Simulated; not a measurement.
# Be started in the widest void in zincblende InP, 65 atoms, charge +2, part 3 of 3

unnamed code, PAW. Earlier steps stand in the parts before.

## Step 5: HSE06 single point

File in.yaml:

```yaml
crystal:
  lattice:
    - [11.756020, 0.000000, 0.000000]
    - [0.000000, 11.756020, 0.000000]
    - [0.000000, 0.000000, 11.756020]
  atoms:
    - { symbol: In, position: [0.999349, 0.000029, 0.999575] }
    - { symbol: In, position: [0.995382, 0.004198, 0.499931] }
    - { symbol: In, position: [0.995954, 0.500746, 0.996180] }
    - { symbol: In, position: [0.003748, 0.500310, 0.500713] }
    - { symbol: In, position: [0.499705, 0.004198, 0.995608] }
    - { symbol: In, position: [0.499911, 0.998398, 0.500137] }
    - { symbol: In, position: [0.500486, 0.500310, 0.003975] }
    - { symbol: In, position: [0.471988, 0.544909, 0.472217] }
    - { symbol: In, position: [0.248889, 0.251812, 0.000206] }
    - { symbol: In, position: [0.254073, 0.248092, 0.498378] }
    - { symbol: In, position: [0.248264, 0.750816, 0.998303] }
    - { symbol: In, position: [0.239649, 0.761703, 0.501218] }
    - { symbol: In, position: [0.751521, 0.248065, 0.004108] }
    - { symbol: In, position: [0.757201, 0.246617, 0.504737] }
    - { symbol: In, position: [0.748226, 0.750091, 0.000706] }
    - { symbol: In, position: [0.749233, 0.745148, 0.501650] }
    - { symbol: In, position: [0.247228, 0.001537, 0.247453] }
    - { symbol: In, position: [0.249676, 0.997501, 0.747742] }
    - { symbol: In, position: [0.240602, 0.495170, 0.240828] }
    - { symbol: In, position: [0.256247, 0.502883, 0.751314] }
    - { symbol: In, position: [0.747516, 0.997501, 0.249902] }
    - { symbol: In, position: [0.751869, 0.999047, 0.752095] }
    - { symbol: In, position: [0.751087, 0.502883, 0.256473] }
    - { symbol: In, position: [0.753363, 0.492723, 0.753589] }
    - { symbol: In, position: [0.999980, 0.251812, 0.249115] }
    - { symbol: In, position: [0.003882, 0.248065, 0.751746] }
    - { symbol: In, position: [0.998077, 0.750816, 0.248490] }
    - { symbol: In, position: [0.000480, 0.750090, 0.748451] }
    - { symbol: In, position: [0.498152, 0.248092, 0.254299] }
    - { symbol: In, position: [0.504512, 0.246617, 0.757427] }
    - { symbol: In, position: [0.500993, 0.761703, 0.239876] }
    - { symbol: In, position: [0.501425, 0.745148, 0.749459] }
    - { symbol: P, position: [0.123079, 0.126752, 0.123304] }
    - { symbol: P, position: [0.126705, 0.125128, 0.623514] }
    - { symbol: P, position: [0.119864, 0.626118, 0.120090] }
    - { symbol: P, position: [0.128289, 0.624436, 0.625292] }
    - { symbol: P, position: [0.623288, 0.125128, 0.126930] }
    - { symbol: P, position: [0.624982, 0.124605, 0.625207] }
    - { symbol: P, position: [0.625066, 0.624436, 0.128515] }
    - { symbol: P, position: [0.619039, 0.608942, 0.619265] }
    - { symbol: P, position: [0.376067, 0.373413, 0.126401] }
    - { symbol: P, position: [0.388098, 0.381236, 0.614591] }
    - { symbol: P, position: [0.371893, 0.881403, 0.117721] }
    - { symbol: P, position: [0.376973, 0.872248, 0.625008] }
    - { symbol: P, position: [0.872621, 0.377415, 0.127253] }
    - { symbol: P, position: [0.879679, 0.374359, 0.626082] }
    - { symbol: P, position: [0.873346, 0.875282, 0.123895] }
    - { symbol: P, position: [0.873149, 0.873942, 0.624007] }
    - { symbol: P, position: [0.374548, 0.120711, 0.374774] }
    - { symbol: P, position: [0.370721, 0.126645, 0.871915] }
    - { symbol: P, position: [0.348219, 0.650070, 0.348445] }
    - { symbol: P, position: [0.377641, 0.625145, 0.878278] }
    - { symbol: P, position: [0.871689, 0.126645, 0.370947] }
    - { symbol: P, position: [0.875215, 0.125935, 0.875441] }
    - { symbol: P, position: [0.878052, 0.625145, 0.377867] }
    - { symbol: P, position: [0.871580, 0.627184, 0.871806] }
    - { symbol: P, position: [0.126175, 0.373413, 0.376293] }
    - { symbol: P, position: [0.127027, 0.377415, 0.872847] }
    - { symbol: P, position: [0.117495, 0.881403, 0.372119] }
    - { symbol: P, position: [0.123669, 0.875283, 0.873572] }
    - { symbol: P, position: [0.614364, 0.381237, 0.388324] }
    - { symbol: P, position: [0.625856, 0.374359, 0.879905] }
    - { symbol: P, position: [0.624782, 0.872249, 0.377199] }
    - { symbol: P, position: [0.623781, 0.873942, 0.873375] }
    - { symbol: Be, position: [0.564905, 0.389343, 0.565130] }
  symmetry: { detect: false }
kpoints:
  mp_grid: { grid: [1, 1, 1], shift: [0.25, 0.25, 0.25] }
hamiltonian:
  xc: hse06
total_charge: 2
scf:
  occupations: { method: fermi_dirac, width: 0.01 }
output:
  forces: true
  eigenvalues: true
  populations: true
  charged_corrections: { epsilon: 12.5 }
  eigenstates: { kpoints: [[0.25, 0.25, 0.25]], e_range: [-6.0, 6.0], localisation: true }
```

On the command line:

```console
$ dft run in.yaml --threads 8 --pin off --max-ram 118750MiB --runs-dir r --events-out ev --progress --plain --backend cuda --devices 0, --max-vram 170GiB
```

The log of the run:

```text
Pseudopotentials: kind: paw
Functional definition: HSE06
  parameter a = 0.25
  parameter omega = 0.11/bohr
  exchange = pbe_x - a*pbe_x_sr(omega) + a*exact_x_sr(omega)
  correlation = pbe_c
Crystal: 65 atoms, lattice volume = 1624.729 Å³
Basis set: ecut = 420 eV, 31559 PW (Γ), exchange–correlation on 160×160×160 points (8 copies of the dense FFT grid, shifted against one another)
Bands: 353, of which v1, the nominal top of the filled ones, is band 288 counted from 1 (287 counted from 0)
Symmetry: 1 space group operations
k-points: 1
Non-local potential: In, projectors of the file, l = 0: 2, l = 1: 2, l = 2: 2, l = 3: 2
Non-local potential: P, projectors of the file, l = 0: 2, l = 1: 2, l = 2: 2
Non-local potential: Be, projectors of the file, l = 0: 2, l = 1: 2, l = 2: 1
PAW form: soft (Blöchl's): semilocal exchange-correlation on the pseudo side does not see the compensation charge
PAW frozen core: In, regenerated for the run's functional, and the local potential with it (the file was generated under x = pbe(κ = 0.804, μ = 0.2195149727645171), c = pbe(β = 0.06672455060314922))
PAW frozen core: P, regenerated for the run's functional, and the local potential with it (the file was generated under x = pbe(κ = 0.804, μ = 0.2195149727645171), c = pbe(β = 0.06672455060314922))
PAW frozen core: Be, regenerated for the run's functional, and the local potential with it (the file was generated under x = pbe(κ = 0.804, μ = 0.2195149727645171), c = pbe(β = 0.06672455060314922))
PAW one-centre angular grid: In, 590 points (default); XC on 64 Gauss nodes
PAW one-centre angular grid: P, 110 points (default); XC on 64 Gauss nodes
PAW one-centre angular grid: Be, 110 points (default); XC on 64 Gauss nodes
Initial density: superposition of atomic densities (neutral atoms scaled as one to the charged cell's electrons: chi_scale 0, normalization atom), corrected by the library's trained network
Initial wavefunctions: pseudopotential atomic-orbital guess
Functional: x = pbe(κ = 0.804, μ = 0.2195149727645171), c = pbe(β = 0.06672455060314922), warm-up for x = pbe(κ = 0.804, μ = 0.2195149727645171) + 0.25 (exact − pbe) at short range (hse, ω = 0.20786987370883472 Å⁻¹), c = pbe(β = 0.06672455060314922); HSE06 as pw.x's `hse` composes it (authors' and Libxc's form: `xc: wpbeh`)
SCF iter   1: F=—  HF=-203433.568309 eV  |F-HF|=—  |Δ(HF+E_count)|=         —  Δρ=8.36e-3  dr2=1.57e0  ethr=1.77e-3  ⟨swp⟩=19.0  Hψ=1965  notcnv=0
preconditioner: auto → none  [insulator: Δε(μ)=1.425 eV  Ē_g=13.421 eV  σ=0.010 eV  W_gap=1.00  n_scr=340 (ndim 8)  ℏωp=22.1 eV  f_vac=0.018  D(μ)=0.00/eV (n_scr^D=0)]
SCF iter   2: F=—  HF=-203433.116145 eV  |F-HF|=—  |Δ(HF+E_count)|=   4.52e-1  Δρ=2.35e-3  dr2=5.46e-1  ethr=2.72e-4  ⟨swp⟩=20.0  Hψ=1227  notcnv=1
SCF iter   3: F=—  HF=-203433.082575 eV  |F-HF|=—  |Δ(HF+E_count)|=   3.36e-2  Δρ=1.48e-3  dr2=4.31e-1  ethr=9.48e-5  ⟨swp⟩=9.0  Hψ=1057  notcnv=0
SCF iter   4: F=—  HF=-203433.020026 eV  |F-HF|=—  |Δ(HF+E_count)|=   6.25e-2  Δρ=7.05e-4  dr2=4.89e-2  ethr=7.49e-5  ⟨swp⟩=20.0  Hψ=797  notcnv=1
SCF iter   5: F=—  HF=-203433.018729 eV  |F-HF|=—  |Δ(HF+E_count)|=   1.30e-3  Δρ=3.67e-4  dr2=1.13e-2  ethr=8.49e-6  ⟨swp⟩=18.0  Hψ=1060  notcnv=0  defer=6
SCF iter   6: F=—  HF=-203433.017221 eV  |F-HF|=—  |Δ(HF+E_count)|=   1.51e-3  Δρ=1.40e-4  dr2=1.47e-3  ethr=1.96e-6  ⟨swp⟩=15.0  Hψ=1115  notcnv=0  defer=7
SCF iter   7: F=-203433.016973 eV  HF=-203433.017091 eV  |F-HF|=1.19e-4  |Δ(HF+E_count)|=   1.30e-4  Δρ=6.10e-5  dr2=1.62e-4  ethr=2.56e-7  ⟨swp⟩=5.0  Hψ=772  notcnv=0  defer=6
SCF 1 stopped early in 7 iterations: F = -203433.016973 eV  dr2 = 1.62e-4
Initial density: handed on by an earlier stage of this run
Initial wavefunctions: those handed on with the density
Functional: x = pbe(κ = 0.804, μ = 0.2195149727645171) + 0.25 (exact − pbe) at short range (hse, ω = 0.20786987370883472 Å⁻¹), c = pbe(β = 0.06672455060314922); HSE06 as pw.x's `hse` composes it (authors' and Libxc's form: `xc: wpbeh`)
Exchange kernel: α = 0.2500, screened, ω = 0.2079 Å⁻¹, Wigner–Seitz truncation, v(0) = 972.5779 eV·Å³, q-mesh 1×1×1, nearest image of the exchange supercell L = 11.76 Å, pair-density grid 54×54×54, without the augmentation charges, whose exchange is taken in its separable form (sized by the pseudopotential files, 80×80×80 at the most)
Frozen-core exchange: fock
SCF iter   1: F=—  HF=-203577.575558 eV  |F-HF|=—  |Δ(HF+E_count)|=         —  Δρ=5.34e-3  dr2=3.11e-1  ethr=2.82e-7  ⟨swp⟩=15.0  Hψ=2362  notcnv=0
preconditioner: auto → none  [insulator: Δε(μ)=2.001 eV  Ē_g=15.181 eV  σ=0.010 eV  W_gap=1.00  n_scr=340 (ndim 8)  ℏωp=22.1 eV  f_vac=0.015  D(μ)=0.00/eV (n_scr^D=0)]
SCF iter   2: F=—  HF=-203577.503072 eV  |F-HF|=—  |Δ(HF+E_count)|=   7.25e-2  Δρ=1.81e-3  dr2=6.51e-2  ethr=2.82e-7  ⟨swp⟩=6.0  Hψ=1550  notcnv=0
SCF iter   3: F=—  HF=-203577.708404 eV  |F-HF|=—  |Δ(HF+E_count)|=   2.05e-1  Δρ=1.31e-3  dr2=1.26e-1  ethr=2.82e-7  ⟨swp⟩=8.0  Hψ=1644  notcnv=0
SCF iter   4: F=—  HF=-203577.726268 eV  |F-HF|=—  |Δ(HF+E_count)|=   1.79e-2  Δρ=1.01e-3  dr2=2.28e-1  ethr=2.82e-7  ⟨swp⟩=8.0  Hψ=1745  notcnv=0
SCF iter   5: F=—  HF=-203577.690780 eV  |F-HF|=—  |Δ(HF+E_count)|=   3.55e-2  Δρ=4.32e-4  dr2=4.07e-2  ethr=2.82e-7  ⟨swp⟩=7.0  Hψ=1376  notcnv=0
SCF iter   6: F=—  HF=-203577.683550 eV  |F-HF|=—  |Δ(HF+E_count)|=   7.23e-3  Δρ=1.02e-4  dr2=2.45e-3  ethr=2.82e-7  ⟨swp⟩=7.0  Hψ=1262  notcnv=0
SCF iter   7: F=—  HF=-203577.687125 eV  |F-HF|=—  |Δ(HF+E_count)|=   3.57e-3  Δρ=1.16e-4  dr2=3.72e-4  ethr=2.82e-7  ⟨swp⟩=8.0  Hψ=1120  notcnv=0  defer=4
iter 8 solved again at ethr=3.54e-9 eV; its pass at ethr=5.24e-8 eV (dr2=2.04e-5 eV) is discarded
SCF iter   8: F=-203577.687024 eV  HF=-203577.687046 eV  |F-HF|=2.19e-5  |Δ(HF+E_count)|=   7.88e-5  Δρ=2.27e-5  dr2=5.06e-5  ethr=3.54e-9  ⟨swp⟩=4.0  Hψ=1809  notcnv=0
SCF 2 stopped early in 8 iterations: F = -203577.687024 eV  dr2 = 5.06e-5
  Residual-converged pass: ⟨swp⟩=4.0  Hψ=1018  notcnv=0  max |occ|·‖R‖ = 5.9e-6 eV (tolerance 6.7e-6 eV)  dr2=5.07e-5  dr2_onsite=1.06e-6  max |Δocc| = 0.0e0
hybrid outer 1: dexx = +2.118e-1 eV, tail = 3.05e-4 eV
SCF iter   1: F=—  HF=-203577.681624 eV  |F-HF|=—  |Δ(HF+E_count)|=         —  Δρ=4.91e-5  dr2=7.29e-5  ethr=2.65e-7  ⟨swp⟩=12.0  Hψ=945  notcnv=0
preconditioner: auto → none  [insulator: Δε(μ)=1.960 eV  Ē_g=15.147 eV  σ=0.010 eV  W_gap=1.00  n_scr=340 (ndim 8)  ℏωp=22.1 eV  f_vac=0.016  D(μ)=0.00/eV (n_scr^D=0)]
SCF iter   2: F=—  HF=-203577.681619 eV  |F-HF|=—  |Δ(HF+E_count)|=   5.12e-6  Δρ=1.37e-5  dr2=9.44e-6  ethr=1.18e-8  ⟨swp⟩=4.0  Hψ=913  notcnv=0
SCF iter   3: F=—  HF=-203577.681626 eV  |F-HF|=—  |Δ(HF+E_count)|=   6.93e-6  Δρ=1.30e-5  dr2=6.24e-6  ethr=1.44e-9  ⟨swp⟩=7.0  Hψ=947  notcnv=0  defer=7
SCF iter   4: F=—  HF=-203577.681624 eV  |F-HF|=—  |Δ(HF+E_count)|=   1.26e-6  Δρ=3.08e-6  dr2=4.85e-7  ethr=1.03e-9  ⟨swp⟩=5.0  Hψ=713  notcnv=0  defer=4
SCF iter   5: F=—  HF=-203577.681625 eV  |F-HF|=—  |Δ(HF+E_count)|=   3.84e-7  Δρ=2.07e-6  dr2=2.00e-7  ethr=7.04e-11  ⟨swp⟩=8.0  Hψ=1150  notcnv=0  defer=6
SCF iter   6: F=—  HF=-203577.681625 eV  |F-HF|=—  |Δ(HF+E_count)|=   2.57e-8  Δρ=8.18e-7  dr2=1.03e-7  ethr=3.19e-11  ⟨swp⟩=7.0  Hψ=737  notcnv=0  defer=2
SCF iter   7: F=-203577.681625 eV  HF=-203577.681625 eV  |F-HF|=3.49e-9  |Δ(HF+E_count)|=   1.56e-8  Δρ=4.59e-7  dr2=6.00e-9  ethr=1.50e-11  ⟨swp⟩=6.0  Hψ=697  notcnv=0
SCF 3 converged in 7 iterations: F = -203577.681625 eV  dr2 = 6.00e-9
  Residual-converged pass: ⟨swp⟩=4.0  Hψ=744  notcnv=0  max |occ|·‖R‖ = 2.5e-6 eV (tolerance 2.5e-6 eV)  dr2=6.65e-9  dr2_onsite=8.92e-10  max |Δocc| = 0.0e0
[... from here the SCF cycle lines were not kept, up to the last twenty ...]
hybrid outer 2: dexx = +8.485e-6 eV, tail = 4.88e-8 eV, Δε = 5.50e-3 eV (about 1.02e-4 eV left of the loop's levels), ΔF = 6.76e-3 eV/Å (tail 7.19e-4)
NSCF: frozen V_eff on 1 k-points
hybrid SCF converged: 2 outer / 15 inner (+7 warm-up), last move |dexx| = 8.49e-6 eV, tail = 4.88e-8 eV
Stability not checked: this state was not tested for a lower state beside it, because the functional holds exact exchange (a hybrid, or Hartree-Fock), whose exchange loop this test does not read (fock_operator; see scf.lower_state_search)
Free energy (F): -203577.681624 eV
Harris-Foulkes:  -203577.681624 eV  (|F-HF|=3.49e-9)
Internal energy: -203577.681624 eV  (E = F + TS)
E sigma→0 (E₀):  -203577.681624 eV
Fermi energy:    7.277284 eV
--- Per-component energies (eV) ---
  E_band       = -2598.817643
  E_kinetic    = 10025.627815
  E_local      = -44845.026764  (includes V_loc(G=0)·N_el)
  E_nonlocal   = 12837.241550
  E_hartree    = 17736.467648
  E_xc         = -7063.611365
  E_vxc        = -4102.937640  (∫ρ·V_xc dr)
  E_exx        = -1293.778795  (= α·E_x^exact, valence–valence)
  E_paw        = -151935.197394  (= ΣΔE_a)
  E_vpaw       = -9399.098996  (= ΣTr[D̂ρ^β])
  E_aug_tail   = 0.000954  (compensation charges beyond the density's cutoff)
  E_ewald      = -39053.335207
  E_core_change = 13.929883  (= ΣΔE_core)
  E_smearing   = -0.000000  (= −TS)
  E_closure    = 0.000052  (closes the sum)
  E_deformation_potential = 26.069532  (in the stress; not in F)
  Σ components = -203577.681624   (vs F -203577.681624, Δ=2.91e-11)
--- Forces (eV/Å), atoms counted from 1 ---
  atom   1  In    -0.00062163    -0.00633190    -0.00060832
  atom   2  In     0.00312192    -0.01220272    -0.01522964
  atom   3  In     0.00452276     0.01809136     0.00451686
  atom   4  In     0.00134880    -0.00095055    -0.00383787
  atom   5  In    -0.01526582    -0.01221200     0.00308826
  atom   6  In    -0.00945840    -0.01073931    -0.00940077
  atom   7  In    -0.00374037    -0.00094554     0.00124408
  atom   8  In    -0.00947812     0.01538650    -0.00949180
  atom   9  In    -0.00651602    -0.01021085    -0.00240833
  atom  10  In    -0.02277818    -0.02836370    -0.02460745
  atom  11  In    -0.01113972     0.00398201     0.00197441
  atom  12  In    -0.02008414     0.00778228    -0.01355606
  atom  13  In     0.00264162    -0.00319385     0.00383524
  atom  14  In     0.07048856    -0.06112989    -0.02235209
  atom  15  In     0.00964040     0.00368159    -0.00690700
  atom  16  In     0.02299452     0.01531745    -0.01485190
  atom  17  In    -0.00842168    -0.00799476    -0.00832810
  atom  18  In    -0.01102705    -0.00107915     0.00885860
  atom  19  In    -0.02021677     0.01405249    -0.02020593
  atom  20  In    -0.03043481     0.02138734     0.03471547
  atom  21  In     0.00886935    -0.00104771    -0.01110030
  atom  22  In     0.00530457    -0.01437545     0.00529148
  atom  23  In     0.03478676     0.02138867    -0.03041368
  atom  24  In     0.03273126     0.01614092     0.03275305
  atom  25  In    -0.00234297    -0.01024976    -0.00656156
  atom  26  In     0.00387345    -0.00321994     0.00272057
  atom  27  In     0.00201109     0.00394508    -0.01110989
  atom  28  In    -0.00687009     0.00381444     0.00976218
  atom  29  In    -0.02458216    -0.02838628    -0.02278945
  atom  30  In    -0.02237580    -0.06120937     0.07048902
  atom  31  In    -0.01365007     0.00779011    -0.02016006
  atom  32  In    -0.01492299     0.01528873     0.02301055
  atom  33  P      0.00463303     0.01527706     0.00476590
  atom  34  P      0.00627635     0.01564788     0.00067697
  atom  35  P     -0.00402072    -0.01613523    -0.00402371
  atom  36  P      0.01308132     0.00044821    -0.00526605
  atom  37  P      0.00071736     0.01566461     0.00637699
  atom  38  P      0.00370065     0.04937085     0.00377713
  atom  39  P     -0.00524448     0.00050858     0.01302615
  atom  40  P     -0.02031914     0.02454298    -0.02036265
  atom  41  P      0.00264793     0.00961522     0.01524135
  atom  42  P      0.07658635     0.00367847    -0.01967163
  atom  43  P      0.01808144    -0.00313575     0.01639996
  atom  44  P      0.00019071    -0.00113035    -0.00604955
  atom  45  P     -0.00766993    -0.00344375     0.01551792
  atom  46  P     -0.03241086    -0.00546349    -0.00502499
  atom  47  P     -0.00982003    -0.00151065     0.00502225
  atom  48  P     -0.00937235    -0.00029084     0.00441476
  atom  49  P      0.01304642     0.02526809     0.01304569
  atom  50  P      0.03466292     0.02595917    -0.01215377
  atom  51  P      0.09461018    -0.06200364     0.09460949
  atom  52  P      0.00311464    -0.01334359    -0.02339777
  atom  53  P     -0.01210889     0.02593343     0.03461156
  atom  54  P     -0.00253591     0.00379691    -0.00258627
  atom  55  P     -0.02341067    -0.01338907     0.00307225
  atom  56  P     -0.01361797    -0.02905553    -0.01363345
  atom  57  P      0.01519432     0.00965825     0.00270317
  atom  58  P      0.01547571    -0.00347860    -0.00767584
  atom  59  P      0.01638640    -0.00303512     0.01797629
  atom  60  P      0.00497244    -0.00168781    -0.00987200
  atom  61  P     -0.01962723     0.00362878     0.07655147
  atom  62  P     -0.00501211    -0.00542082    -0.03233595
  atom  63  P     -0.00600688    -0.00119110     0.00021340
  atom  64  P      0.00444251    -0.00026496    -0.00936095
  atom  65  Be    -0.10520565     0.04061847    -0.10512318
  max |Σ_I F_I| component: 1.95e-4 eV/Å
--- Charged-cell corrections in eV (Makov–Payne, q = +2.000 e, ε = 12.500) ---
  F (periodic)     = -203577.681624  (uncorrected; the corrections below are reported, never added to it)
  E_corr1          = +0.556053  (monopole, q²α_M/2εL)
  F Makov-Payne    = -203577.125571  (F + E_corr1; no measured alignment; for a localised charge, not one spread in a band: unchecked)
--- Band table (eV) ---
  k-point 0: bands = [... 276 lower levels ..., "5.4628", "5.5376", "5.5510", "5.5737", "5.5759", "5.6112", "5.6228", "5.8476", "5.8586", "5.9102", "6.2926", "6.2946", "8.2540", "8.7377", "8.8320", "9.0727", "9.0883", "9.2509", "9.3942", "9.4335", "9.5492", "9.5686", "9.6427", "9.7042", ... 53 higher levels ...]
--- Löwdin populations: 65 sites ---
  site symbol       q [e]
     0     In     12.6263
     1     In     12.6291
     2     In     12.6263
     3     In     12.6281
     4     In     12.6291
     5     In     12.6306
     6     In     12.6281
     7     In     12.6973
     8     In     12.6281
     9     In     12.6267
    10     In     12.6256
    11     In     12.6334
    12     In     12.6313
    13     In     12.7200
    14     In     12.6277
    15     In     12.6248
    16     In     12.6244
    17     In     12.6259
    18     In     12.6260
    19     In     12.6084
    20     In     12.6259
    21     In     12.6296
    22     In     12.6084
    23     In     12.6816
    24     In     12.6281
    25     In     12.6313
    26     In     12.6256
    27     In     12.6277
    28     In     12.6267
    29     In     12.7200
    30     In     12.6334
    31     In     12.6248
    32      P      5.2811
    33      P      5.2785
    34      P      5.2794
    35      P      5.2805
    36      P      5.2785
    37      P      5.2938
    38      P      5.2805
    39      P      5.3634
    40      P      5.2807
    41      P      5.4981
    42      P      5.2783
    43      P      5.2821
    44      P      5.2779
    45      P      5.2819
    46      P      5.2807
    47      P      5.2770
    48      P      5.2822
    49      P      5.2641
    50      P      5.2437
    51      P      5.2806
    52      P      5.2641
    53      P      5.2817
    54      P      5.2806
    55      P      5.2698
    56      P      5.2807
    57      P      5.2779
    58      P      5.2783
    59      P      5.2807
    60      P      5.4981
    61      P      5.2819
    62      P      5.2821
    63      P      5.2770
    64     Be      0.5279
  spilling = 0.002944 (of n_electrons = 576.000000)
```

It took 29 s on 1 × NVIDIA GB200 with 8 threads of Arm Neoverse-V2, shared host; peak host memory 4.8 GiB.

At the single k point (¼, ¼, ¼) the filled levels end at 6.295 eV and the empty ones begin at 8.254 eV, a spacing of 1.96 eV.

The states next to the gap (eigenstates.tsv), from the top filled level:

| level (eV) | spin | filling | atoms sharing it | main element | its share | largest atom |
| --- | --- | --- | --- | --- | --- | --- |
| -0.45 | both | 2.00 | 39.9 | P | 0.76 | – |
| -0.44 | both | 2.00 | 38.9 | P | 0.76 | – |
| -0.38 | both | 2.00 | 42.8 | P | 0.77 | – |
| 0.00 | both | 2.00 | 45.6 | P | 0.79 | – |
| 0.00 | both | 2.00 | 46.8 | P | 0.78 | – |
| 1.96 | both | 0.00 | 9.9 | P | 0.40 | Be65 (0.29) |
| 2.44 | both | 0.00 | 37.0 | In | 0.49 | – |
| 2.54 | both | 0.00 | 45.5 | P | 0.49 | – |

## Step 6: What came out

This closing draws on all 3 parts.

| level | time | top filled to lowest empty (eV) |
| --- | --- | --- |
| PBEsol, relaxation | 11 s (GPU) | 1.41 |
| HSE06 | 27 s (GPU) | 2.19 |
| HSE06, at the band's top | 29 s (GPU) | 1.96 |

```
                   quantity                              value
                 relaxation  15 recorded steps, 2.30 eV gained
              largest shift                      1.93 Å (Be65)
barrier forwards, backwards                      0.86, 0.07 eV
                       jump                       Be by 2.39 Å
            band iterations                                  8
    top less start by HSE06                            1.01 eV
```

**Reading.** Relaxation gains 2.30 eV, with shifts up to 1.93 Å (Be65). The PBEsol barrier is 0.86 eV forwards and 0.07 eV back, about 33 times kT at 300 K, without charge corrections. The cell's size and k points aren't converged for it. The top is a first-order saddle. On the same two geometries HSE06 gives 1.01 eV. At the same k points, PBEsol gives a spacing 0.78 eV smaller than the 2.19 eV of HSE06. In a defect cell this spacing can involve defect levels, so it need not be the gap.
